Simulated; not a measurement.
**Cu⁺ in [Ne] 3s2 3p5.75 3d10 4f0.25: an all-electron calculation**

What are the levels of the copper ion Cu+, how large are its shells, and how does its energy divide?

Program: a radial shooting solver on a logarithmic mesh, Libxc functionals. Level of theory: scalar-relativistic Kohn-Sham, PBEsol, spin-polarised, spherical densities, finite nucleus; open shells are filled with parallel spins first. These are calculated values, not measurements, unless marked.

**1. Starting point**

* element: copper (Z = 29)
* charge: +1
* electrons: 28
* configuration: [Ne] 3s2 3p5.75 3d10 4f0.25
* nuclear rms radius: 3.8823 fm

In the logs a row gives level, spin channel, occupation and eigenvalue; Etot, Ekin, Encl (electron-nucleus), Eh (Hartree) and Exc are energies, all in hartree; err is the last residual, it the number of iterations.

**2. The run**

Input:

```text
Z 29
configuration [Ne] 3s2 3p5.75 3d10 4f0.25 4s0 4p0 4d0 5f0
relativity scalar-relativistic
functional pbe_sol,pbe_sol
spin polarised
nucleus finite rms 3.8823 fm
c 137.035999084
```

The log of the run:

```text
1s      1   1.0000        -325.45852888
2s      1   1.0000         -39.45342001
2p      1   3.0000         -34.12935362
3s      1   1.0000          -4.65651007
3p      1   3.0000          -3.09796947
3d      1   5.0000          -0.62489147
4f      1   0.2500          -0.06442799
4s      1   0.0000          -0.49988555
4p      1   0.0000          -0.28650566
4d      1   0.0000          -0.10953467
5f      1   0.0000          -0.03366146
1s      2   1.0000        -325.45318784
2s      2   1.0000         -39.44874980
2p      2   3.0000         -34.12298764
3s      2   1.0000          -4.64204426
3p      2   2.7500          -3.08416084
3d      2   5.0000          -0.61493590
4f      2   0.0000          -0.03962228
4s      2   0.0000          -0.49989756
4p      2   0.0000          -0.28787913
4d      2   0.0000          -0.10472714
5f      2   0.0000          -0.02397294
Etot -1652.4436161398717
Ekin 1676.8485890845718
Encl -3968.480273248095
Eh 705.0431207144252
Exc -65.85505269077393
err 3.7841544556628195e-09
it 28
```

**3. Orbitals and density**

From the orbitals of this run (lengths in bohr):

```csv
level,occupation,energy (eV),<r>,outermost maximum (interpolated),90 % within,nodes
1s up,1,-8856.2,0.05216,0.0341,0.0932,0
1s down,1,-8856.0,0.05216,0.0341,0.0932,0
2s up,1,-1073.6,0.2353,0.197,0.364,1
2s down,1,-1073.5,0.2353,0.197,0.364,1
2p up,3,-928.71,0.2065,0.158,0.338,0
2p down,3,-928.53,0.2065,0.158,0.338,0
3s up,1,-126.71,0.7124,0.614,1.07,2
3s down,1,-126.32,0.7128,0.614,1.07,2
3p up,3,-84.300,0.7492,0.620,1.16,1
3p down,2.75,-83.924,0.7499,0.620,1.16,1
3d up,5,-17.004,0.9795,0.601,1.74,0
3d down,5,-16.733,0.9859,0.602,1.76,0
4s down,0,-13.603,2.499,2.07,3.77,3
4s up,0,-13.603,2.493,2.07,3.76,3
4p down,0,-7.834,3.299,2.65,5.10,2
4p up,0,-7.796,3.268,2.64,5.01,2
4d up,0,-2.981,7.761,6.90,11.8,1
4f up,0.25,-1.753,12.11,11.4,16.9,0
```

Radial density 4πr²ρ:

```csv
r (bohr),4πr²ρ (e/bohr)
0.00238,1.175
0.00381,2.719
0.00611,5.987
0.00988,12.30
0.0158,21.95
0.0256,32.18
0.0410,34.90
0.0663,28.90
0.106,31.66
0.170,40.08
0.275,24.81
0.442,19.06
0.714,20.87
1.14,8.350
1.85,1.673
2.96,0.1993
4.75,0.008914
7.68,0.01509
12.3,0.02817
```

Slater integrals of the outer shells (eV):

```csv
integral,shells,value
F0,"4f, 4f",2.035
F2,"4f, 4f",1.192
F4,"4f, 4f",0.814
F6,"4f, 4f",0.610
F0,"4f, 3d",2.477
F2,"4f, 3d",0.038
F4,"4f, 3d",0.003
G1,"4f, 3d",0.001
G3,"4f, 3d",0.001
G5,"4f, 3d",0.000
```

X-ray form factor f at sin θ/λ (1/Å): 0.05: 27.40, 0.15: 25.07, 0.25: 21.61, 0.4: 16.49, 0.6: 11.54, 1: 7.19, 1.5: 5.29.

**4. Results**

```
                        quantity                   value
                    total energy     -1652.44362 hartree
exchange-correlation share of it                  3.99 %
                            −T/E                  1.0148
          highest occupied level        4f up, -1.753 eV
    most extended occupied level  4f up, <r> = 12.1 bohr
 radius at density 0.001 e/bohr³               3.20 bohr
    maxima of the radial density                       4
```

The radial density shows 4 maxima for 4 occupied principal shells. Relativity lifts −T/E to 1.015. This is not the tabulated ground configuration, so its levels and sizes aren't those of the ground state, and no measured value stands beside it.

Cost: the run behind this took 0.26 s of wall time on one thread (processor not recorded).
